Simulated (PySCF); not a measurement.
# CH₅B₂FOS: core binding energies at several levels of theory, part 2 of 4

PySCF 2.14.0. Atoms count from 0.

## Step 5: X-ray photoelectron lines: PBE0, X2C

The job: settings as JSON, then the geometry in Å.

```
{"job": {"kind": "xps", "xc": "PBE0"}, "charge": 0, "multiplicity": 1}
B      2.916890     0.020510     0.384196
O      1.595283     0.202902     0.321952
B      0.269074     0.353061     0.276593
S     -0.774672    -1.102293     0.028331
C     -2.412518    -0.329876     0.143782
F     -2.746028    -0.024521     1.423824
H      3.557069     0.073683    -0.641319
H      3.423146    -0.189727     1.462824
H     -0.229608     1.447578     0.383506
H     -3.128296    -1.063579    -0.258703
H     -2.432209     0.586868    -0.464845
```

Level: delta-SCF UKS PBE0, pcX-2 on the ionised atom, pcseg-1 elsewhere, spin-free X2C.

The program printed:

```text
ground state, core basis on atom 0 (B), 144 functions
  cycle   1  E = -664.71295194  |g| = 6.45e-01
  cycle   2  E = -664.57673784  |g| = 1.08e+00
  cycle   3  E = -664.79005826  |g| = 8.83e-02
  cycle   4  E = -664.79134888  |g| = 4.77e-02
  cycle   5  E = -664.79179866  |g| = 6.87e-03
  cycle   6  E = -664.79180821  |g| = 2.63e-03
  cycle   7  E = -664.79180928  |g| = 4.26e-04
  E(ground) = -664.79216948 Eh
hole in B 1s of atom 0
  cycle   1  E = -657.14785851  |g| = 1.16e+00
  cycle   2  E = -655.64349712  |g| = 1.65e+00
  cycle   3  E = -657.31673448  |g| = 5.89e-01
  cycle   4  E = -657.52353626  |g| = 2.26e-01
  cycle   5  E = -657.53887488  |g| = 1.93e-01
  cycle   6  E = -657.55287241  |g| = 3.11e-02
  cycle   7  E = -657.55342362  |g| = 1.89e-02
  cycle   8  E = -657.55366756  |g| = 8.94e-03
  cycle   9  E = -657.55381598  |g| = 4.52e-03
  cycle  10  E = -657.55392262  |g| = 2.70e-03
  cycle  11  E = -657.55394789  |g| = 1.38e-03
  cycle  12  E = -657.55395205  |g| = 2.56e-04
  E(ion) = -657.55429572 Eh   <S^2> = 0.8347   hole on atom = 1.000   binding energy = 196.953 eV
ground state, core basis on atom 1 (O), 144 functions
  cycle   1  E = -664.82557379  |g| = 9.21e-02
  cycle   2  E = -664.82528904  |g| = 5.10e-02
  cycle   3  E = -664.82533805  |g| = 4.93e-02
  cycle   4  E = -664.82575524  |g| = 1.41e-03
  cycle   5  E = -664.82575625  |g| = 3.27e-04
  E(ground) = -664.82589982 Eh
hole in O 1s of atom 1
  cycle   1  E = -644.19971018  |g| = 2.24e+00
  cycle   2  E = -643.92144940  |g| = 2.06e+00
  cycle   3  E = -644.96518796  |g| = 3.60e-01
  cycle   4  E = -644.98371119  |g| = 2.61e-01
  cycle   5  E = -645.02795125  |g| = 3.20e-02
  cycle   6  E = -645.02838308  |g| = 1.18e-02
  cycle   7  E = -645.02842971  |g| = 2.92e-03
  cycle   8  E = -645.02843299  |g| = 8.90e-04
  cycle   9  E = -645.02843313  |g| = 3.33e-04
  E(ion) = -645.02851198 Eh   <S^2> = 0.7576   hole on atom = 1.000   binding energy = 538.714 eV
ground state, core basis on atom 2 (B), 144 functions
  cycle   1  E = -664.79286625  |g| = 8.64e-02
  cycle   2  E = -664.79124304  |g| = 1.21e-01
  cycle   3  E = -664.79383366  |g| = 1.31e-02
  cycle   4  E = -664.79385579  |g| = 6.19e-03
  cycle   5  E = -664.79386762  |g| = 3.84e-04
  E(ground) = -664.79410988 Eh
hole in B 1s of atom 2
  cycle   1  E = -657.13053342  |g| = 1.18e+00
  cycle   2  E = -656.06632608  |g| = 1.72e+00
  cycle   3  E = -657.46990942  |g| = 3.71e-01
  cycle   4  E = -657.54153491  |g| = 1.51e-01
  cycle   5  E = -657.54870302  |g| = 1.09e-01
  cycle   6  E = -657.55437327  |g| = 1.36e-02
  cycle   7  E = -657.55449589  |g| = 6.90e-03
  cycle   8  E = -657.55454593  |g| = 2.87e-03
  cycle   9  E = -657.55457240  |g| = 1.82e-03
  cycle  10  E = -657.55458209  |g| = 1.10e-03
  cycle  11  E = -657.55458573  |g| = 2.42e-04
  E(ion) = -657.55476051 Eh   <S^2> = 0.7874   hole on atom = 1.000   binding energy = 196.993 eV
ground state, core basis on atom 3 (S), 155 functions
  cycle   1  E = -664.93288057  |g| = 2.77e-01
  cycle   2  E = -664.93292722  |g| = 3.42e-02
  cycle   3  E = -664.93280580  |g| = 3.79e-02
  cycle   4  E = -664.93306103  |g| = 9.32e-03
  cycle   5  E = -664.93307526  |g| = 1.12e-03
  cycle   6  E = -664.93307602  |g| = 1.99e-04
  E(ground) = -664.93358344 Eh
hole in S 1s of atom 3
  cycle   1  E = -572.79023925  |g| = 5.13e+00
  cycle   2  E = -573.20647076  |g| = 2.08e+00
  cycle   3  E = -573.68057046  |g| = 8.39e-01
  cycle   4  E = -573.95534589  |g| = 3.21e-01
  cycle   5  E = -573.99087112  |g| = 1.20e-01
  cycle   6  E = -573.99598148  |g| = 2.65e-02
  cycle   7  E = -573.99625324  |g| = 9.79e-03
  cycle   8  E = -573.99629045  |g| = 2.52e-03
  cycle   9  E = -573.99629290  |g| = 3.99e-04
  E(ion) = -573.99682631 Eh   <S^2> = 0.7516   hole on atom = 1.000   binding energy = 2474.515 eV
hole in S 2p of atom 3
  cycle   1  E = -658.27340546  |g| = 1.51e+00
  cycle   2  E = -658.26574571  |g| = 1.18e+00
  cycle   3  E = -658.66507866  |g| = 3.02e-01
  cycle   4  E = -658.69806970  |g| = 1.31e-01
  cycle   5  E = -658.70329400  |g| = 4.06e-02
  cycle   6  E = -658.70397622  |g| = 1.20e-02
  cycle   7  E = -658.70403429  |g| = 2.03e-03
  cycle   8  E = -658.70403694  |g| = 1.10e-03
  cycle   9  E = -658.70403729  |g| = 3.19e-04
  E(ion) = -658.70455252 Eh   <S^2> = 0.7537   hole on atom = 1.001   binding energy = 169.501 eV
  2p3/2 = 169.005 eV   2p1/2 = 170.225 eV
ground state, core basis on atom 4 (C), 144 functions
  cycle   1  E = -664.80134114  |g| = 6.14e-02
  cycle   2  E = -664.80127616  |g| = 3.09e-02
  cycle   3  E = -664.80135686  |g| = 2.42e-02
  cycle   4  E = -664.80147114  |g| = 2.02e-03
  cycle   5  E = -664.80147063  |g| = 4.70e-04
  E(ground) = -664.80148930 Eh
hole in C 1s of atom 4
  cycle   1  E = -653.46214533  |g| = 1.51e+00
  cycle   2  E = -650.32260490  |g| = 2.54e+00
  cycle   3  E = -653.72610333  |g| = 7.75e-01
  cycle   4  E = -653.96754773  |g| = 3.67e-01
  cycle   5  E = -654.01504618  |g| = 1.00e-01
  cycle   6  E = -654.01875279  |g| = 1.87e-02
  cycle   7  E = -654.01893361  |g| = 5.96e-03
  cycle   8  E = -654.01895337  |g| = 3.36e-03
  cycle   9  E = -654.01895966  |g| = 1.42e-03
  cycle  10  E = -654.01896037  |g| = 7.30e-04
  cycle  11  E = -654.01896024  |g| = 2.08e-04
  E(ion) = -654.01904227 Eh   <S^2> = 0.7680   hole on atom = 1.000   binding energy = 293.405 eV
ground state, core basis on atom 5 (F), 144 functions
  cycle   1  E = -664.84840699  |g| = 1.10e-01
  cycle   2  E = -664.84823647  |g| = 4.84e-02
  cycle   3  E = -664.84825978  |g| = 4.74e-02
  cycle   4  E = -664.84858329  |g| = 1.31e-03
  cycle   5  E = -664.84858316  |g| = 7.47e-04
  cycle   6  E = -664.84858288  |g| = 8.03e-05
  E(ground) = -664.84888240 Eh
hole in F 1s of atom 5
  cycle   1  E = -638.51637778  |g| = 2.59e+00
  cycle   2  E = -637.97539665  |g| = 2.30e+00
  cycle   3  E = -639.18243462  |g| = 6.69e-01
  cycle   4  E = -639.34786412  |g| = 3.88e-01
  cycle   5  E = -639.41953584  |g| = 7.07e-02
  cycle   6  E = -639.42071741  |g| = 4.51e-02
  cycle   7  E = -639.42149902  |g| = 6.50e-03
  cycle   8  E = -639.42152163  |g| = 1.78e-03
  cycle   9  E = -639.42152379  |g| = 4.75e-04
  E(ion) = -639.42161101 Eh   <S^2> = 0.7559   hole on atom = 1.000   binding energy = 691.911 eV
```

Wall time 50 s (1 thread of Arm Neoverse V1, shared host); peak memory 0.63 GiB.

Binding energies by hole, beside the orbital energy of the ground state; the difference holds orbital relaxation and, for a density functional, its self-interaction error:

```
     hole  stands for                environment  ΔSCF (eV; 2p as the shell's mean)  −ε (eV)   ⟨S²⟩
B1s on B0          B0     boron bonded to O, 2 H                             196.95    185.9  0.835
O1s on O1          O1       oxygen bonded to 2 B                             538.71    524.4  0.758
B1s on B2          B2    boron bonded to O, S, H                             196.99    186.4  0.787
S1s on S3          S3      sulfur bonded to C, B                            2474.52   2430.0  0.752
S2p on S3          S3      sulfur bonded to C, B                             169.41    161.7  0.754
C1s on C4          C4  sp3 CH2 bonded to F and S                             293.41    281.6  0.768
F1s on F5          F5  fluorine on an sp3 carbon                             691.91    674.7  0.756
```

With the spin-orbit splitting: S3 2p3/2 169.01, 2p1/2 170.23 eV. The table gives each 2p level as the mean over the whole 2p shell (two parts 2p3/2, one part 2p1/2), which differs a little from the single hole in the log.

## Step 6: Core holes by ΔSCF: PBE, X2C

Settings changed since step 5:

```diff
@@ -1,2 +1,2 @@
-{"job": {"kind": "xps", "xc": "PBE0"}, "charge": 0, "multiplicity": 1}
+{"job": {"kind": "xps", "xc": "PBE"}, "charge": 0, "multiplicity": 1}
 B      2.916890     0.020510     0.384196
```

With the program's defaults for keys left out, this is: delta-SCF UKS PBE, pcX-2 on the ionised atom, pcseg-1 elsewhere, spin-free X2C.

The program printed:

```text
ground state, core basis on atom 0 (B), 144 functions
  cycle   1  E = -664.65886652  |g| = 6.90e-01
  cycle   2  E = -664.18497409  |g| = 1.69e+00
  cycle   3  E = -664.74042248  |g| = 2.00e-01
  cycle   4  E = -664.74806690  |g| = 9.24e-02
  cycle   5  E = -664.74948805  |g| = 2.36e-02
  cycle   6  E = -664.74960804  |g| = 6.70e-03
  cycle   7  E = -664.74961873  |g| = 1.87e-03
  cycle   8  E = -664.74962068  |g| = 4.83e-04
  E(ground) = -664.75007874 Eh
hole in B 1s of atom 0
  cycle   1  E = -657.11862883  |g| = 1.16e+00
  cycle   2  E = -653.83296800  |g| = 2.50e+00
  cycle   3  E = -657.26000351  |g| = 7.54e-01
  cycle   4  E = -657.39440509  |g| = 5.75e-01
  cycle   5  E = -657.27719848  |g| = 5.35e-01
  cycle   6  E = -657.52304552  |g| = 1.30e-01
  cycle   7  E = -657.53347432  |g| = 6.23e-02
  cycle   8  E = -657.53525670  |g| = 1.92e-02
  cycle   9  E = -657.53542539  |g| = 1.02e-02
  cycle  10  E = -657.53550109  |g| = 4.07e-03
  cycle  11  E = -657.53551970  |g| = 1.93e-03
  cycle  12  E = -657.53552429  |g| = 5.87e-04
  cycle  13  E = -657.53552504  |g| = 3.92e-04
  E(ion) = -657.53596347 Eh   <S^2> = 0.8542   hole on atom = 1.000   binding energy = 196.306 eV
ground state, core basis on atom 1 (O), 144 functions
  cycle   1  E = -664.78211693  |g| = 1.17e-01
  cycle   2  E = -664.78052461  |g| = 1.02e-01
  cycle   3  E = -664.78082098  |g| = 9.53e-02
  cycle   4  E = -664.78245010  |g| = 5.96e-03
  cycle   5  E = -664.78246458  |g| = 1.31e-03
  cycle   6  E = -664.78246433  |g| = 4.27e-04
  E(ground) = -664.78263217 Eh
hole in O 1s of atom 1
  cycle   1  E = -644.16195516  |g| = 2.26e+00
  cycle   2  E = -640.61520080  |g| = 3.01e+00
  cycle   3  E = -641.03139454  |g| = 2.01e+00
  cycle   4  E = -644.88791409  |g| = 4.51e-01
  cycle   5  E = -644.89143324  |g| = 4.29e-01
  cycle   6  E = -644.98630291  |g| = 1.11e-01
  cycle   7  E = -644.99149523  |g| = 6.00e-02
  cycle   8  E = -644.99346960  |g| = 2.84e-02
  cycle   9  E = -644.99381969  |g| = 4.12e-03
  cycle  10  E = -644.99382910  |g| = 1.13e-03
  cycle  11  E = -644.99382953  |g| = 3.21e-04
  E(ion) = -644.99391300 Eh   <S^2> = 0.7562   hole on atom = 1.000   binding energy = 538.478 eV
ground state, core basis on atom 2 (B), 144 functions
  cycle   1  E = -664.74993845  |g| = 1.03e-01
  cycle   2  E = -664.74429407  |g| = 1.94e-01
  cycle   3  E = -664.75116914  |g| = 2.52e-02
  cycle   4  E = -664.75121181  |g| = 1.75e-02
  cycle   5  E = -664.75131056  |g| = 1.23e-03
  cycle   6  E = -664.75131130  |g| = 4.44e-04
  E(ground) = -664.75160057 Eh
hole in B 1s of atom 2
  cycle   1  E = -657.10395745  |g| = 1.19e+00
  cycle   2  E = -654.79591043  |g| = 2.24e+00
  cycle   3  E = -657.39490319  |g| = 4.63e-01
  cycle   4  E = -657.49663158  |g| = 2.57e-01
  cycle   5  E = -657.52534151  |g| = 1.42e-01
  cycle   6  E = -657.53529858  |g| = 3.57e-02
  cycle   7  E = -657.53536233  |g| = 3.86e-02
  cycle   8  E = -657.53613651  |g| = 5.45e-03
  cycle   9  E = -657.53615037  |g| = 2.64e-03
  cycle  10  E = -657.53615474  |g| = 5.71e-04
  cycle  11  E = -657.53615444  |g| = 3.29e-04
  E(ion) = -657.53635288 Eh   <S^2> = 0.7819   hole on atom = 1.000   binding energy = 196.337 eV
ground state, core basis on atom 3 (S), 155 functions
  cycle   1  E = -664.89136189  |g| = 3.54e-01
  cycle   2  E = -664.89121292  |g| = 5.71e-02
  cycle   3  E = -664.89005480  |g| = 9.05e-02
  cycle   4  E = -664.89158490  |g| = 2.34e-02
  cycle   5  E = -664.89168219  |g| = 4.81e-03
  cycle   6  E = -664.89168784  |g| = 1.09e-03
  cycle   7  E = -664.89168991  |g| = 2.30e-04
  E(ground) = -664.89229384 Eh
hole in S 1s of atom 3
  cycle   1  E = -572.78941929  |g| = 5.17e+00
  cycle   2  E = -570.84307471  |g| = 2.86e+00
  cycle   3  E = -555.77422151  |g| = 4.18e+00
  cycle   4  E = -573.78346449  |g| = 6.61e-01
  cycle   5  E = -573.88215460  |g| = 5.26e-01
  cycle   6  E = -573.99676042  |g| = 1.61e-01
  cycle   7  E = -574.00287941  |g| = 7.49e-02
  cycle   8  E = -574.00551905  |g| = 1.72e-02
  cycle   9  E = -574.00566192  |g| = 5.26e-03
  cycle  10  E = -574.00567179  |g| = 3.05e-03
  cycle  11  E = -574.00567455  |g| = 8.49e-04
  cycle  12  E = -574.00567544  |g| = 1.70e-04
  E(ion) = -574.00631305 Eh   <S^2> = 0.7512   hole on atom = 1.000   binding energy = 2473.134 eV
hole in S 2p of atom 3
  cycle   1  E = -658.24266876  |g| = 1.53e+00
  cycle   2  E = -656.11864524  |g| = 1.97e+00
  cycle   3  E = -655.94344369  |g| = 1.49e+00
  cycle   4  E = -658.59719212  |g| = 3.95e-01
  cycle   5  E = -658.64620647  |g| = 2.92e-01
  cycle   6  E = -658.67337130  |g| = 9.61e-02
  cycle   7  E = -658.67705750  |g| = 2.82e-02
  cycle   8  E = -658.67740995  |g| = 8.03e-03
  cycle   9  E = -658.67743800  |g| = 3.60e-03
  cycle  10  E = -658.67744347  |g| = 9.01e-04
  cycle  11  E = -658.67744434  |g| = 3.11e-04
  E(ion) = -658.67806018 Eh   <S^2> = 0.7521   hole on atom = 1.001   binding energy = 169.098 eV
  2p3/2 = 168.580 eV   2p1/2 = 169.813 eV
ground state, core basis on atom 4 (C), 144 functions
  cycle   1  E = -664.75874513  |g| = 7.73e-02
  cycle   2  E = -664.75827265  |g| = 5.94e-02
  cycle   3  E = -664.75853188  |g| = 4.68e-02
  cycle   4  E = -664.75893646  |g| = 4.82e-03
  cycle   5  E = -664.75894264  |g| = 1.86e-03
  cycle   6  E = -664.75894314  |g| = 3.28e-04
  E(ground) = -664.75897313 Eh
hole in C 1s of atom 4
  cycle   1  E = -653.43681431  |g| = 1.52e+00
  cycle   2  E = -649.25729307  |g| = 2.95e+00
  cycle   3  E = -649.81153192  |g| = 2.16e+00
  cycle   4  E = -653.86523206  |g| = 6.07e-01
  cycle   5  E = -653.93671074  |g| = 3.10e-01
  cycle   6  E = -653.97963860  |g| = 2.01e-01
  cycle   7  E = -653.99384988  |g| = 6.34e-02
  cycle   8  E = -653.99535307  |g| = 1.77e-02
  cycle   9  E = -653.99552451  |g| = 1.87e-03
  cycle  10  E = -653.99552541  |g| = 9.99e-04
  cycle  11  E = -653.99552599  |g| = 2.63e-04
  E(ion) = -653.99563559 Eh   <S^2> = 0.7641   hole on atom = 1.000   binding energy = 292.885 eV
ground state, core basis on atom 5 (F), 144 functions
  cycle   1  E = -664.80574331  |g| = 1.38e-01
  cycle   2  E = -664.80501879  |g| = 8.03e-02
  cycle   3  E = -664.80473804  |g| = 9.20e-02
  cycle   4  E = -664.80598942  |g| = 2.88e-03
  cycle   5  E = -664.80599089  |g| = 1.96e-03
  cycle   6  E = -664.80599037  |g| = 3.01e-04
  E(ground) = -664.80639655 Eh
hole in F 1s of atom 5
  cycle   1  E = -638.47903986  |g| = 2.61e+00
  cycle   2  E = -636.40682585  |g| = 2.81e+00
  cycle   3  E = -635.60201720  |g| = 1.79e+00
  cycle   4  E = -638.70167744  |g| = 1.04e+00
  cycle   5  E = -639.34103557  |g| = 3.37e-01
  cycle   6  E = -639.33677844  |g| = 3.58e-01
  cycle   7  E = -639.38748677  |g| = 4.93e-02
  cycle   8  E = -639.38866135  |g| = 1.96e-02
  cycle   9  E = -639.38890194  |g| = 3.73e-03
  cycle  10  E = -639.38891203  |g| = 1.11e-03
  cycle  11  E = -639.38891146  |g| = 2.91e-04
  E(ion) = -639.38901565 Eh   <S^2> = 0.7550   hole on atom = 1.000   binding energy = 691.642 eV
```

Run time: 26 s. Hardware: 1 thread of Arm Neoverse V1, shared host; peak memory 0.54 GiB.

The holes in one table. −ε is the ground-state orbital energy:

```
     hole  stands for                environment  ΔSCF (eV; 2p as the shell's mean)  −ε (eV)   ⟨S²⟩
B1s on B0          B0     boron bonded to O, 2 H                  196.31 (doubtful)    178.3  0.854
O1s on O1          O1       oxygen bonded to 2 B                             538.48    512.1  0.756
B1s on B2          B2    boron bonded to O, S, H                             196.34    178.7  0.782
S1s on S3          S3      sulfur bonded to C, B                            2473.13   2403.2  0.751
S2p on S3          S3      sulfur bonded to C, B                             168.99    155.0  0.752
C1s on C4          C4  sp3 CH2 bonded to F and S                             292.89    272.2  0.764
F1s on F5          F5  fluorine on an sp3 carbon                             691.64    660.8  0.755
```

Doubtful: the ion did not converge, its hole moved, or its ⟨S²⟩ is well above 0.75.

With the spin-orbit splitting: S3 2p3/2 168.58, 2p1/2 169.81 eV. The table gives each 2p level as the mean over the whole 2p shell (two parts 2p3/2, one part 2p1/2), which differs a little from the single hole in the log.

(Part 2 of 4 ends here.)
